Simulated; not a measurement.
# C3H6Cl2Si: molecular dynamics

Aim: follow the molecule's vibrations and see whether its bonds hold. The start is relaxed first. Runs: 214 steps of 0.5 fs at constant energy, with velocities drawn for 300 K; 40 steps of 3 fs at constant energy, with velocities drawn for 100 K; 40 steps of 3 fs at constant energy, with velocities drawn for 400 K. SMILES of the start: C[Si]1(Cl)CC1Cl.

Method: RKS PBE/STO-3G.

1 further run of the same task is left out (it didn't finish).

**1. The structure to begin with**

Bond lengths: C1–Si2 1.855 Å, Si2–Cl3 2.023 Å, Si2–C5 1.777 Å, C4–C5 1.461 Å, C5–Cl6 1.776 Å, C1–H7 1.050 Å, C1–H8 1.124 Å, C1–H9 1.124 Å, C4–H10 1.022 Å, C4–H11 1.154 Å, C5–H12 1.102 Å. Angles (14 of 18 angles, heavy atoms first): C1–Si2–Cl3 108.7°, C1–Si2–C5 123.3°, Cl3–Si2–C5 114.3°, Si2–C5–C4 89.9°, Si2–C5–Cl6 116.1°, C4–C5–Cl6 119.5°, Si2–C1–H7 112.6°, Si2–C1–H8 106.2°, Si2–C1–H9 110.4°, Si2–C5–H12 112.9°, C4–C5–H12 113.4°, Cl6–C5–H12 105.0°, C5–C4–H10 123.3°, C5–C4–H11 114.0°.

Structure file:

```xyz
12

C    -0.7994   -0.8845    1.3244
Si    0.3419    0.4498    0.7271
Cl    2.2306   -0.0172    1.2808
C     0.5372   -0.0908   -1.4980
C     0.2155    1.1945   -0.8819
Cl   -1.3302    1.9841   -1.2591
H    -0.5632   -1.8260    0.9244
H    -1.8296   -0.5908    0.9854
H    -0.8454   -0.8878    2.4472
H     1.4710   -0.5051   -1.4749
H    -0.3323   -0.8491   -1.4835
H     0.9807    1.9675   -1.0578
```

**2. Relaxing the start**

File input.yaml:

```yaml
crystal:
  periodic: [false, false, false]
  atoms:
    - { symbol: C, position_ang: [-0.7994, -0.8845, 1.3244] }
    - { symbol: Si, position_ang: [0.3419, 0.4498, 0.7271] }
    - { symbol: Cl, position_ang: [2.2306, -0.0172, 1.2808] }
    - { symbol: C, position_ang: [0.5372, -0.0908, -1.498] }
    - { symbol: C, position_ang: [0.2155, 1.1945, -0.8819] }
    - { symbol: Cl, position_ang: [-1.3302, 1.9841, -1.2591] }
    - { symbol: H, position_ang: [-0.5632, -1.826, 0.9244] }
    - { symbol: H, position_ang: [-1.8296, -0.5908, 0.9854] }
    - { symbol: H, position_ang: [-0.8454, -0.8878, 2.4472] }
    - { symbol: H, position_ang: [1.471, -0.5051, -1.4749] }
    - { symbol: H, position_ang: [-0.3323, -0.8491, -1.4835] }
    - { symbol: H, position_ang: [0.9807, 1.9675, -1.0578] }
basis:
  gaussian: { orbitals: STO-3G }
hamiltonian:
  xc: pbe
relax:
  f_tol: 0.02
  max_steps: 40
scf:
  lower_state_search: "off"
output:
  orbitals: {}
```

The run is started by

```sh
> dft run input.yaml --threads 1 --pin off --max-ram 2048MiB --backend cpu --events-out ev --progress --plain --runs-dir out
```

Output, shortened:

```text
Warning: RAYON_NUM_THREADS=1 ignored (pool sized by the plan → 1); use --threads N
[...]
Functional definition: PBE
[...]
660 factors; integrals over basis functions are off by at most 1.1e-5 eV
[...]
mean field -35708.15556305 eV, -1312.2505130848 hartree, gradient 2.2e-6 eV, S^2 0.000000; 0 other end points of the search recorded, 0 dependent functions left out
[...]
reference -35708.15558903 eV, -1312.2505140398 hartree; 36, 36 occupied and 12, 12 virtual orbitals, 660 factors
relax step   1: F+E_penalty+E_count = -35708.15556305 eV  Δ(F+E_penalty+E_count) = +0.000e0 eV  max|allowed force component| = 5.837e0 eV/Å  Δτ_max = 0.0000 Å  (15 SCF iters, accepted)
[...]
relax step   4: F+E_penalty+E_count = -35710.11733768 eV  Δ(F+E_penalty+E_count) = -3.460e-1 eV  max|allowed force component| = 3.597e0 eV/Å  Δτ_max = 0.1948 Å  (24 SCF iters, accepted)
[...]
relax step   7: F+E_penalty+E_count = -35710.70267873 eV  Δ(F+E_penalty+E_count) = -1.993e-2 eV  max|allowed force component| = 3.381e-1 eV/Å  Δτ_max = 0.2000 Å  (17 SCF iters, accepted)
[...]
relax step  10: F+E_penalty+E_count = -35710.74248797 eV  Δ(F+E_penalty+E_count) = -1.862e-3 eV  max|allowed force component| = 6.731e-2 eV/Å  Δτ_max = 0.0699 Å  (18 SCF iters, accepted)
[...]
relax step  13: F+E_penalty+E_count = -35710.74387731 eV  Δ(F+E_penalty+E_count) = -3.088e-4 eV  max|allowed force component| = 4.244e-2 eV/Å  Δτ_max = 0.0412 Å  (17 SCF iters, accepted)
[...]
relax step  14: F+E_penalty+E_count = -35710.74401559 eV  Δ(F+E_penalty+E_count) = -1.383e-4 eV  max|allowed force component| = 1.653e-2 eV/Å  Δτ_max = 0.0105 Å  (11 SCF iters, accepted)
Total energy: -35710.74404310 eV, -1312.3456379722 hartree
Atom 0 at    -0.882664    -0.889484     1.421665 Å, force    -0.015534    -0.010205     0.008344 eV/Å
Atom 1 at     0.515990    -0.100955     0.455487 Å, force     0.003195     0.005662    -0.009746 eV/Å
Atom 2 at     2.334143    -0.017852     1.514943 Å, force    -0.003138    -0.000914    -0.002187 eV/Å
Atom 3 at     0.584632    -0.178518    -1.395203 Å, force     0.000412     0.007037     0.011789 eV/Å
Atom 4 at     0.223499     1.240667    -0.798382 Å, force    -0.001877    -0.001630     0.006948 eV/Å
Atom 5 at    -1.443588     1.924432    -1.162631 Å, force    -0.000399     0.002015    -0.001381 eV/Å
Atom 6 at    -0.725922    -1.975580     1.539894 Å, force    -0.004321     0.016527     0.000352 eV/Å
Atom 7 at    -1.830843    -0.725123     0.879272 Å, force     0.015925    -0.004957     0.008036 eV/Å
Atom 8 at    -0.971225    -0.437911     2.424667 Å, force     0.002662    -0.005471    -0.013126 eV/Å
Atom 9 at     1.527206    -0.218413    -1.963846 Å, force     0.001749    -0.001644    -0.003130 eV/Å
Atom 10 at    -0.237886    -0.703127    -1.908291 Å, force     0.000287    -0.002882    -0.003823 eV/Å
Atom 11 at     0.983458     2.026464    -0.973476 Å, force     0.001040    -0.003538    -0.002076 eV/Å
Dipole moment:    -0.101511    -0.375172     0.002971 e Å
Checks for a lower state left out: stability, starts, cluster_reference, orbital_swaps, neighbouring_geometries, increment
```

Wall time 39 s (1 thread of Arm Neoverse V1, shared host); peak memory 0.12 GiB.

The steps of the relaxation:

```csv
step,energy from step 1 (eV),largest force component (eV/Å)
1,0.0000,5.8367
2,-1.0906,2.1666
3,-1.6158,2.0826
4,-1.9618,3.5971
5,-2.3361,1.5238
6,-2.5272,0.5687
7,-2.5471,0.3381
8,-2.5656,0.2472
9,-2.5851,0.1172
10,-2.5869,0.0673
11x,-2.5857,0.1257
12,-2.5880,0.0336
13,-2.5883,0.0424
14,-2.5885,0.0165
```

Step 1 is the start. 1 step was tried and not accepted (marked x).

After: Bond lengths: C1–Si2 1.874 Å, Si2–Cl3 2.106 Å, Si2–C4 1.854 Å, Si2–C5 1.859 Å, C4–C5 1.581 Å, C5–Cl6 1.838 Å, C1–H7 1.104 Å, C1–H8 1.105 Å, C1–H9 1.104 Å, C4–H10 1.102 Å, C4–H11 1.102 Å, C5–H12 1.107 Å. Angles (14 of 24 angles, heavy atoms first): C1–Si2–Cl3 113.7°, C1–Si2–C4 121.7°, C1–Si2–C5 122.3°, Cl3–Si2–C4 118.2°, Cl3–Si2–C5 116.5°, C4–Si2–C5 50.4°, Si2–C4–C5 65.0°, Si2–C5–C4 64.6°, Si2–C5–Cl6 123.0°, C4–C5–Cl6 117.8°, Si2–C1–H7 111.3°, Si2–C1–H8 109.0°, Si2–C1–H9 110.9°, Si2–C4–H10 123.3°.

Pairs that crossed the distance rule for bonds on the way: came closer Si2–C4.

**3. Run 1**

214 steps of 0.5 fs at constant energy, with velocities drawn for 300 K, from the relaxed start.

File input.yaml:

```yaml
crystal:
  periodic: [false, false, false]
  atoms:
    - { symbol: C, position_ang: [-0.882664, -0.889484, 1.421665] }
    - { symbol: Si, position_ang: [0.51599, -0.100955, 0.455487] }
    - { symbol: Cl, position_ang: [2.334143, -0.017852, 1.514943] }
    - { symbol: C, position_ang: [0.584632, -0.178518, -1.395203] }
    - { symbol: C, position_ang: [0.223499, 1.240667, -0.798382] }
    - { symbol: Cl, position_ang: [-1.443588, 1.924432, -1.162631] }
    - { symbol: H, position_ang: [-0.725922, -1.97558, 1.539894] }
    - { symbol: H, position_ang: [-1.830843, -0.725123, 0.879272] }
    - { symbol: H, position_ang: [-0.971225, -0.437911, 2.424667] }
    - { symbol: H, position_ang: [1.527206, -0.218413, -1.963846] }
    - { symbol: H, position_ang: [-0.237886, -0.703127, -1.908291] }
    - { symbol: H, position_ang: [0.983458, 2.026464, -0.973476] }
basis:
  gaussian: { orbitals: STO-3G }
hamiltonian:
  xc: pbe
md:
  timestep: 0.5
  n_steps: 214
  ensemble: nve
  temperature: 300.0
  initial_velocities: maxwell_boltzmann
  seed: 622676
scf:
  lower_state_search: "off"
```

The run is started by

```sh
> dft run input.yaml --threads 1 --pin off --max-ram 2048MiB --backend cpu --events-out ev --progress --plain --runs-dir out
```

Output, shortened:

```text
Warning: RAYON_NUM_THREADS=1 ignored (pool sized by the plan → 1); use --threads N
[...]
Functional definition: PBE
[...]
656 factors; integrals over basis functions are off by at most 8.5e-6 eV
[...]
mean field -35710.74404547 eV, -1312.3456380592 hartree, gradient 2.3e-6 eV, S^2 0.000000; 0 other end points of the search recorded, 0 dependent functions left out
[...]
reference -35710.74407276 eV, -1312.3456390623 hartree; 36, 36 occupied and 12, 12 virtual orbitals, 656 factors
md step     0: t =     0.00 fs  T =   300.0 K  F+E_penalty+E_count = -35710.74404547 eV  E_kin = 0.387780 eV  conserved = -35710.35626547 eV  (14 SCF iters)
[...]
md step    26: t =    13.00 fs  T =   164.1 K  F+E_penalty+E_count = -35710.56716210 eV  E_kin = 0.212057 eV  conserved = -35710.35510467 eV  (12 SCF iters)
[...]
md step    52: t =    26.00 fs  T =   114.9 K  F+E_penalty+E_count = -35710.50392070 eV  E_kin = 0.148545 eV  conserved = -35710.35537565 eV  (13 SCF iters)
[...]
md step    78: t =    39.00 fs  T =   124.9 K  F+E_penalty+E_count = -35710.51715198 eV  E_kin = 0.161489 eV  conserved = -35710.35566256 eV  (12 SCF iters)
[...]
md step   103: t =    51.50 fs  T =    86.7 K  F+E_penalty+E_count = -35710.46736068 eV  E_kin = 0.112108 eV  conserved = -35710.35525233 eV  (13 SCF iters)
md step   104: t =    52.00 fs  T =    87.0 K  F+E_penalty+E_count = -35710.46771986 eV  E_kin = 0.112422 eV  conserved = -35710.35529800 eV  (13 SCF iters)
```

**4. The output, continued: dynamics from the start**

Output, continued, shortened:

```text
md step   105: t =    52.50 fs  T =    89.1 K  F+E_penalty+E_count = -35710.47051080 eV  E_kin = 0.115143 eV  conserved = -35710.35536736 eV  (12 SCF iters)
[...]
md step   132: t =    66.00 fs  T =   115.9 K  F+E_penalty+E_count = -35710.50504852 eV  E_kin = 0.149765 eV  conserved = -35710.35528358 eV  (13 SCF iters)
[...]
md step   159: t =    79.50 fs  T =   165.2 K  F+E_penalty+E_count = -35710.56881269 eV  E_kin = 0.213591 eV  conserved = -35710.35522194 eV  (13 SCF iters)
[...]
md step   186: t =    93.00 fs  T =   155.8 K  F+E_penalty+E_count = -35710.55687957 eV  E_kin = 0.201402 eV  conserved = -35710.35547759 eV  (13 SCF iters)
[...]
md step   213: t =   106.50 fs  T =   189.0 K  F+E_penalty+E_count = -35710.60022507 eV  E_kin = 0.244308 eV  conserved = -35710.35591672 eV  (19 SCF iters)
[...]
Atom 4 at     0.218786     1.285035    -0.799262 Å, force     0.681625    -0.360105     0.748043 eV/Å
Atom 5 at    -1.432160     1.897808    -1.167315 Å, force    -0.993770     0.318249    -0.214753 eV/Å
Atom 6 at    -0.626842    -1.675445     2.096658 Å, force     0.168945     0.294292     0.103276 eV/Å
Atom 7 at    -1.603578    -1.450704     0.663442 Å, force     0.024506     0.482270    -0.054581 eV/Å
Atom 8 at    -1.603160    -0.169821     1.957323 Å, force     0.098219    -0.071109    -0.189440 eV/Å
Atom 9 at     1.514080    -0.197836    -1.907032 Å, force     0.423634    -0.042551     0.024469 eV/Å
Atom 10 at    -0.205367    -0.670368    -1.847154 Å, force    -0.462471    -0.242466    -0.172979 eV/Å
Atom 11 at     0.933825     2.113690    -0.979747 Å, force     0.176852    -0.312943     0.027405 eV/Å
Dipole moment:    -0.136779    -0.334130     0.031907 e Å
Checks for a lower state left out: stability, starts, cluster_reference, orbital_swaps, neighbouring_geometries, increment
```

Run time: 8.3 min. Hardware: 1 thread of Arm Neoverse V1, shared host; peak memory 0.088 GiB.

**5. Frames and traces**

One step in 16; energies are changes from step 0:

```csv
time (fs),T (K),potential energy change (meV/atom),total energy change (meV/atom)
0.0,300,0.0,0.00
8.0,106,21.1,0.12
16.0,220,8.6,0.04
24.0,128,18.6,0.07
32.0,147,16.5,0.08
40.0,131,18.2,0.05
48.0,116,19.9,0.06
56.0,118,19.7,0.08
64.0,141,17.2,0.06
72.0,144,16.9,0.05
80.0,161,15.1,0.09
88.0,185,12.4,0.05
96.0,144,16.9,0.06
104.0,193,11.6,0.09
107.0,179,13.0,0.03
```

time (fs), T (K) and a bar:
```
      0.0        300 ##############################
      4.5        190 ##############
      9.5        138 #######
     14.0        193 ###############
     18.5        212 #################
     23.5        128 ######
     28.0        125 #####
     32.5        146 ########
     37.0        106 ##
     42.0        130 ######
     46.5        123 #####
     51.0         89 
     56.0        118 ####
     60.5        170 ###########
     65.0        125 #####
     70.0        114 ####
     74.5        158 ##########
     79.0        172 ############
     83.5        151 #########
     88.5        182 #############
     93.0        156 ##########
     97.5        154 #########
    102.5        210 #################
    107.0        179 #############
```

**6. Snapshots as a file**

Extended XYZ, with forces in eV/Å:

```xyz
12
time_fs=13.5 T=178 dE=0.1588
C    -0.790   -0.864    1.473   -1.429   -0.545   -0.650
Si    0.539   -0.096    0.455   -0.025    0.363   -1.316
Cl    2.311   -0.054    1.540    0.637    0.141    0.151
C     0.568   -0.139   -1.450    0.472   -0.837    0.363
C     0.215    1.254   -0.796   -0.144    0.031   -0.166
Cl   -1.466    1.929   -1.188    0.252   -0.051    0.160
H    -0.535   -1.913    1.704   -0.200   -0.040   -0.149
H    -1.726   -0.818    0.842    0.621   -0.340    0.631
H    -1.020   -0.374    2.426    0.211    0.422    0.160
H     1.520   -0.250   -2.050   -0.792    0.414    0.573
H    -0.273   -0.689   -1.948    0.357    0.420    0.360
H     0.963    2.057   -0.940    0.041    0.023   -0.116
12
time_fs=27.0 T=109 dE=0.2478
C    -0.782   -0.887    1.503    1.684    0.853    0.648
Si    0.554   -0.079    0.400   -0.672   -0.578    1.611
Cl    2.313   -0.084    1.569    0.083    0.146   -0.254
C     0.564   -0.132   -1.405   -0.592    0.500   -0.498
C     0.192    1.280   -0.807    0.013    0.270    0.053
Cl   -1.478    1.931   -1.205   -0.019    0.025    0.166
H    -0.438   -1.859    1.913    0.106    0.297   -0.033
H    -1.741   -1.047    1.044   -0.970    0.149   -0.660
H    -0.856   -0.139    2.334   -0.415   -0.746   -0.178
H     1.444   -0.040   -2.016    0.833   -0.489   -0.705
H    -0.295   -0.614   -1.881    0.028   -0.392   -0.299
H     0.943    2.063   -1.038   -0.080   -0.036    0.149
12
time_fs=40.0 T=131 dE=0.2188
C    -0.731   -0.854    1.530   -0.925   -0.769   -0.889
Si    0.539   -0.080    0.412    0.304    0.618   -0.228
Cl    2.321   -0.106    1.587   -0.162    0.247   -0.508
C     0.566   -0.108   -1.469    0.509   -0.386    1.183
C     0.177    1.310   -0.819    0.602   -1.001   -0.158
Cl   -1.492    1.936   -1.215   -0.273    0.126    0.070
H    -0.298   -1.763    1.963    0.059   -0.309    0.108
H    -1.652   -1.144    0.965    0.458    0.143    0.240
H    -1.039   -0.219    2.357   -0.029    0.599    0.383
H     1.504   -0.255   -2.033    0.070    0.618    0.040
H    -0.208   -0.736   -1.916   -0.663    0.188   -0.189
H     0.914    2.120   -0.988    0.049   -0.074   -0.053
12
time_fs=53.5 T=96 dE=0.2649
C    -0.730   -0.867    1.533   -0.645    0.129   -0.171
Si    0.538   -0.058    0.427    0.332   -0.290    0.106
Cl    2.322   -0.117    1.582   -0.033    0.255   -0.459
C     0.584   -0.123   -1.443   -0.165    0.149   -1.187
C     0.211    1.258   -0.837   -0.913    1.313    0.461
Cl   -1.510    1.942   -1.220    0.946   -0.401    0.296
H    -0.256   -1.710    2.074   -0.308    0.042   -0.224
H    -1.589   -1.195    0.909    0.203   -0.239    0.340
H    -1.124   -0.147    2.281    0.202   -0.135   -0.167
H     1.509   -0.018   -2.066   -0.395   -0.568    0.442
H    -0.278   -0.516   -2.051    0.751   -0.362    0.631
H     0.939    2.073   -1.000    0.024    0.108   -0.069
12
time_fs=67.0 T=114 dE=0.2411
C    -0.784   -0.885    1.503    0.826    0.697    0.774
Si    0.550   -0.048    0.436   -0.785   -0.177   -0.227
Cl    2.324   -0.115    1.556    0.282    0.264   -0.013
C     0.596   -0.124   -1.422   -0.184    0.000    1.472
C     0.170    1.313   -0.822    0.830   -1.163   -0.206
Cl   -1.494    1.935   -1.212   -0.368    0.137    0.021
H    -0.321   -1.676    2.128    0.105    0.284   -0.071
H    -1.611   -1.366    0.986   -0.501    0.115   -0.651
H    -1.160   -0.086    2.188   -0.154   -0.583   -0.231
H     1.557   -0.182   -1.921    0.487    0.234   -0.566
H    -0.146   -0.815   -1.834   -0.429    0.260   -0.463
H     0.922    2.097   -1.062   -0.108   -0.068    0.161
12
time_fs=80.0 T=161 dE=0.1807
C    -0.811   -0.859    1.477   -0.257   -1.009   -1.761
Si    0.527   -0.046    0.451   -0.069    0.250    1.389
Cl    2.336   -0.102    1.527    0.126    0.205   -0.060
C     0.617   -0.149   -1.350    0.002    0.487   -1.528
C     0.194    1.273   -0.815    0.090    0.409    0.411
Cl   -1.486    1.929   -1.202    0.115   -0.224    0.045
H    -0.351   -1.639    2.085    0.082   -0.436    0.262
H    -1.512   -1.335    0.738    0.321    0.151    0.694
H    -1.393   -0.219    2.121   -0.324    0.901    0.500
H     1.516   -0.143   -1.983    0.307   -0.056    0.274
H    -0.184   -0.628   -1.904   -0.578   -0.599   -0.124
H     0.907    2.102   -0.971    0.186   -0.079   -0.101
12
time_fs=93.5 T=145 dE=0.2016
C    -0.868   -0.886    1.409   -0.473    0.764    1.378
Si    0.502   -0.039    0.511    0.579   -0.521   -1.884
Cl    2.355   -0.077    1.497    0.081    0.128    0.154
C     0.596   -0.152   -1.404   -0.189   -0.341    1.354
C     0.240    1.262   -0.780   -0.679    0.122   -0.649
Cl   -1.472    1.915   -1.189    0.779   -0.091    0.238
H    -0.476   -1.633    2.134   -0.227    0.157   -0.335
H    -1.566   -1.342    0.706   -0.213   -0.391   -0.293
H    -1.437   -0.103    1.977    0.215   -0.621   -0.142
H     1.608   -0.195   -1.864   -0.584   -0.026   -0.187
H    -0.232   -0.713   -1.931    0.880    0.584    0.360
H     1.018    2.029   -0.967   -0.169    0.237    0.006
12
time_fs=107.0 T=179 dE=0.1564
C    -0.981   -0.894    1.396    0.624   -0.283   -0.181
Si    0.500   -0.057    0.494   -0.595    0.026    0.822
Cl    2.377   -0.047    1.472   -0.264    0.003    0.080
C     0.595   -0.154   -1.317    0.118    0.188   -0.993
C     0.219    1.285   -0.799    0.682   -0.360    0.748
Cl   -1.432    1.898   -1.167   -0.994    0.318   -0.215
H    -0.627   -1.675    2.097    0.169    0.294    0.103
H    -1.604   -1.451    0.663    0.025    0.482   -0.055
H    -1.603   -0.170    1.957    0.098   -0.071   -0.189
H     1.514   -0.198   -1.907    0.424   -0.043    0.025
H    -0.205   -0.670   -1.847   -0.463   -0.242   -0.173
H     0.934    2.114   -0.980    0.177   -0.313    0.027
```

Reading of run 1. The temperature starts at 300 K and averages 157 K in the second half, where it ranges from 96 to 211 K. About half is expected from a start at a minimum: kinetic energy passes into potential energy until both shares match. The total energy strays from its start by at most 0.13 meV/atom, 0.8 % of the mean kinetic energy, which is good for a step of 0.5 fs. No bond forms or breaks.

**7. Run 2**

40 steps of 3 fs at constant energy, with velocities drawn for 100 K, from the relaxed start.

Changes to input.yaml since step 3:

```diff
@@ -20,8 +20,8 @@
 md:
-  timestep: 0.5
-  n_steps: 214
+  timestep: 3.0
+  n_steps: 40
   ensemble: nve
-  temperature: 300.0
+  temperature: 100.0
   initial_velocities: maxwell_boltzmann
-  seed: 622676
+  seed: 561637
 scf:
```

The run is started by

```sh
> dft run input.yaml --threads 1 --pin off --max-ram 2048MiB --backend cpu --events-out ev --progress --plain --runs-dir out
```

Output, shortened:

```text
Warning: RAYON_NUM_THREADS=1 ignored (pool sized by the plan → 1); use --threads N
[...]
Functional definition: PBE
[...]
656 factors; integrals over basis functions are off by at most 8.5e-6 eV
[...]
mean field -35710.74404547 eV, -1312.3456380592 hartree, gradient 2.3e-6 eV, S^2 0.000000; 0 other end points of the search recorded, 0 dependent functions left out
[...]
reference -35710.74407276 eV, -1312.3456390623 hartree; 36, 36 occupied and 12, 12 virtual orbitals, 656 factors
md step     0: t =     0.00 fs  T =   100.0 K  F+E_penalty+E_count = -35710.74404547 eV  E_kin = 0.129260 eV  conserved = -35710.61478547 eV  (14 SCF iters)
[...]
md step    10: t =    30.00 fs  T =    44.3 K  F+E_penalty+E_count = -35710.62512353 eV  E_kin = 0.057282 eV  conserved = -35710.56784157 eV  (19 SCF iters)
[...]
Atom 3 at     0.574512    -0.160666    -1.435887 Å, force    -0.195187     0.019794     0.842214 eV/Å
Atom 4 at     0.213528     1.225606    -0.778686 Å, force     0.521203     1.105511    -0.414314 eV/Å
Atom 5 at    -1.418840     1.946443    -1.182017 Å, force    -0.367481     0.119039     0.001418 eV/Å
Atom 6 at    -0.704119    -2.012295     1.579705 Å, force     0.221113    -1.306740     0.013978 eV/Å
Atom 7 at    -1.809757    -0.718774     1.035658 Å, force     0.380139    -0.206645     0.374250 eV/Å
Atom 8 at    -0.798278    -0.520554     2.504193 Å, force    -0.034649     0.303328     0.707044 eV/Å
Atom 9 at     1.482091    -0.162091    -2.057135 Å, force     0.026598    -0.226144    -0.005195 eV/Å
Atom 10 at    -0.290447    -0.692623    -1.867053 Å, force     0.126063     0.067619    -0.277576 eV/Å
Atom 11 at     0.985622     2.045536    -0.918093 Å, force    -0.526063    -0.838110     0.140471 eV/Å
Dipole moment:    -0.118522    -0.388929    -0.001168 e Å
Checks for a lower state left out: stability, starts, cluster_reference, orbital_swaps, neighbouring_geometries, increment
```

Wall time 98 s (1 thread of Arm Neoverse V1, shared host); peak memory 0.088 GiB.

(Continued in part 2 of 2.)
